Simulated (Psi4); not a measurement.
**BHLYP/6-31G(d) (spherical functions) run of C2H6AlN (SMILES CC#[N+][AlH3-])**

Aim: the energy change on altering one bond length of C2H6AlN at BHLYP/6-31G* (spherical functions), from 2 runs. 

The calculation is run with Psi4 1.11.

2 further runs of the same task are left out: 1 that didn't finish, 1 set aside as unsound or not needed.

## (1) The structure to begin with

C2H6AlN: 10 atoms, total charge 0, spin state singlet. As SMILES, `CC#[N+][AlH3-]`. Geometry: relaxed at PBE0-D4/def2-TZVP.

Bond lengths: C1–C2 1.442 Å, C2–N3 1.143 Å, N3–Al4 2.024 Å, C1–H5 1.091 Å, C1–H6 1.091 Å, C1–H7 1.091 Å, Al4–H8 1.600 Å, Al4–H9 1.600 Å, Al4–H10 1.600 Å. Some angles: C1–C2–N3 180.0°, C2–N3–Al4 179.8°, C2–C1–H5 109.6°, C2–C1–H6 109.7°, C2–C1–H7 109.6°, N3–Al4–H8 99.2°, N3–Al4–H9 99.2°, N3–Al4–H10 99.2°, H5–C1–H6 109.3°, H5–C1–H7 109.3°.

## (2) Energy and gradient at BHLYP/6-31G(d) (spherical functions)

The input, job.inp:

```
memory 2200 mb

molecule mol {
  C     -0.999500     1.544300    -1.216600
  C     -0.344500     0.533500    -0.424400
  N      0.175300    -0.267700     0.204000
  Al     1.099600    -1.682300     1.317900
  H     -1.498900     2.258500    -0.560000
  H     -1.738400     1.077100    -1.869700
  H     -0.261100     2.069000    -1.825000
  H      0.538100    -2.991100     0.588600
  H      0.491000    -1.317100     2.752000
  H      2.621300    -1.275300     1.036200
  symmetry c1
}

set basis 6-31G*
set puream true
set e_convergence 1e-09
set d_convergence 1e-08
set scf_type pk
set dft_radial_points 99
set dft_spherical_points 590

result, w = gradient("bhhlyp", return_wfn=True)
print_variables()
```

Run with:

```
$ psi4 job.inp job.out -n 1
```

job.out:

```text
[...]
  Running in c1 symmetry.
[...]
  Nuclear repulsion =  131.584283528494694
[...]
  Multiplicity = 1
[...]
  Nalpha       = 19
  Nbeta        = 19
[...]
    Number of basis functions: 72
[...]
   @RKS iter   1:  -376.73010007228407   -8.64843e-01   7.41780e-03 ADIIS/DIIS
[...]
   @RKS iter  10:  -376.87968306041216   -9.03810e-12   5.69340e-09 DIIS
[...]
    Orbital Energies [Eh]
    ---------------------
    Doubly Occupied:
       1A    -56.914809     2A    -14.889003     3A    -10.718992
       4A    -10.680517     5A     -4.370095     6A     -2.835504
       7A     -2.830843     8A     -2.830842     9A     -1.115125
      10A     -0.938292    11A     -0.654795    12A     -0.590181
      13A     -0.582535    14A     -0.582513    15A     -0.463466
      16A     -0.463462    17A     -0.399841    18A     -0.303168
      19A     -0.303149
[...]
  @RKS Final Energy:  -376.87968306041216
   => Energetics <=
    Nuclear Repulsion Energy =            131.5842835284946943
    One-Electron Energy =                -777.6881951595782994
    Two-Electron Energy =                 289.1471025780002719
    DFT Exchange-Correlation Energy =     -19.9228740073288222
    Empirical Dispersion Energy =           0.0000000000000000
    VV10 Nonlocal Energy =                  0.0000000000000000
    Total Energy =                       -376.8796830604121624
[...]
 Multipole Moments:
 ------------------------------------------------------------------------------------
     Multipole            Electronic (a.u.)      Nuclear  (a.u.)        Total (a.u.)
 ------------------------------------------------------------------------------------
 L = 1.  Multiply by 2.5417464519 to convert [e a0] to [Debye]
 Dipole X            :          0.4192938           -1.9450842           -1.5257904
 Dipole Y            :         -0.6607784            3.0049627            2.3441844
 Dipole Z            :          0.5121204           -2.3539534           -1.8418329
 Magnitude           :                                                    3.3489678
[...]
  -Total Gradient:
     Atom            X                  Y                   Z
    ------   -----------------  -----------------  -----------------
       1        0.004530737043    -0.006926407203     0.005510938320
       2       -0.007058965018     0.010877026190    -0.008541035243
       3        0.005765584557    -0.008913031630     0.006980522053
       4       -0.002059245808     0.003131333662    -0.002472007676
       5       -0.001673154093     0.002380028089     0.002591891650
       6       -0.002590002302    -0.001968696560    -0.002242966850
       7        0.002876956063     0.001688499525    -0.002059472870
       8       -0.000759582845    -0.001471932648    -0.000988364686
       9       -0.000825398699     0.000574229191     0.001664236535
      10        0.001793733110     0.000628358019    -0.000443287617
[...]
```

It took 13 s on 1 thread of Intel Xeon 6975P-C (Granite Rapids), shared host; peak memory 1.2 GiB.

## (3) The distorted shape: the energy at BHLYP/6-31G(d) (spherical functions)

The input, job.dat:

```
memory 2200 mb

molecule m {
  0 1
  C     -1.110281     1.465580    -1.125322
  C     -0.455281     0.454780    -0.333122
  N      0.064519    -0.346420     0.295278
  Al     0.988819    -1.761020     1.409178
  H     -1.609681     2.179780    -0.468722
  H     -1.849181     0.998380    -1.778422
  H     -0.261100     2.069000    -1.825000
  H      0.427319    -3.069820     0.679878
  H      0.380219    -1.395820     2.843278
  H      2.510519    -1.354020     1.127478
  symmetry c1
  no_reorient
  no_com
}

set puream true
set e_convergence 1e-09
set d_convergence 1e-08
set scf_type pk
set dft_radial_points 99
set dft_spherical_points 590

E = energy("bhhlyp/6-31G*")
```

Run with:

```
$ psi4 job.dat job.out -n 1
```

job.out:

```text
[...]
  Running in c1 symmetry.
[...]
  Nuclear repulsion =  131.009592753373141
[...]
  Multiplicity = 1
[...]
  Nalpha       = 19
  Nbeta        = 19
[...]
    Number of basis functions: 72
[...]
   @RKS iter   1:  -376.71334655768800   -9.18817e-01   7.37756e-03 DIIS/ADIIS
[...]
   @RKS iter  10:  -376.86579852421949   -1.22782e-11   7.03540e-09 DIIS
[...]
    Orbital Energies [Eh]
    ---------------------
    Doubly Occupied:
       1A    -56.914821     2A    -14.889057     3A    -10.719338
       4A    -10.694829     5A     -4.370105     6A     -2.835512
       7A     -2.830854     8A     -2.830851     9A     -1.115053
      10A     -0.929235    11A     -0.650612    12A     -0.589955
      13A     -0.582958    14A     -0.557927    15A     -0.463552
      16A     -0.457258    17A     -0.399852    18A     -0.303160
      19A     -0.303136
[...]
  @RKS Final Energy:  -376.86579852421949
   => Energetics <=
    Nuclear Repulsion Energy =            131.0095927533731412
    One-Electron Energy =                -776.5884453368704499
    Two-Electron Energy =                 288.6085153045177663
    DFT Exchange-Correlation Energy =     -19.8954612452398862
    Empirical Dispersion Energy =           0.0000000000000000
    VV10 Nonlocal Energy =                  0.0000000000000000
    Total Energy =                       -376.8657985242194854
[...]
 Multipole Moments:
 ------------------------------------------------------------------------------------
     Multipole            Electronic (a.u.)      Nuclear  (a.u.)        Total (a.u.)
 ------------------------------------------------------------------------------------
 L = 1.  Multiply by 2.5417464519 to convert [e a0] to [Debye]
 Dipole X            :         -8.1559343            6.6348341           -1.5211002
 Dipole Y            :         29.4975195          -27.1526054            2.3449141
 Dipole Z            :        -24.9244013           23.0812774           -1.8431239
 Magnitude           :                                                    3.3480552
[...]
```

Wall time 11 s (1 thread of Intel Xeon 6975P-C (Granite Rapids), shared host); peak memory 1.2 GiB.

## (4) What came out

At BHLYP/6-31G* (spherical functions):

```
                                                         quantity          value
                                        first shape: total energy  -376.87968 Eh
                                       first shape: dipole moment         8.51 D
                                         first shape: HOMO energy       -8.25 eV
                                         first shape: LUMO energy        0.64 eV
                                       first shape: HOMO–LUMO gap        8.89 eV
                            first shape: largest force on an atom     0.798 eV/Å
                                    distorted shape: total energy  -376.86580 Eh
                                   distorted shape: dipole moment         8.51 D
                                     distorted shape: HOMO energy       -8.25 eV
                                     distorted shape: LUMO energy        0.30 eV
                                   distorted shape: HOMO–LUMO gap        8.55 eV
energy change with the C1–H7 bond stretched from 1.091 to 1.255 Å       0.378 eV
```

What this shows: With the C1–H7 bond stretched from 1.091 to 1.255 Å the energy rises by 0.38 eV (36.5 kJ/mol). The first shape isn't relaxed at this level, so the change isn't measured from a minimum. The largest force (first shape) is 0.80 eV/Å: the shape isn't a stationary point for this species at this level.
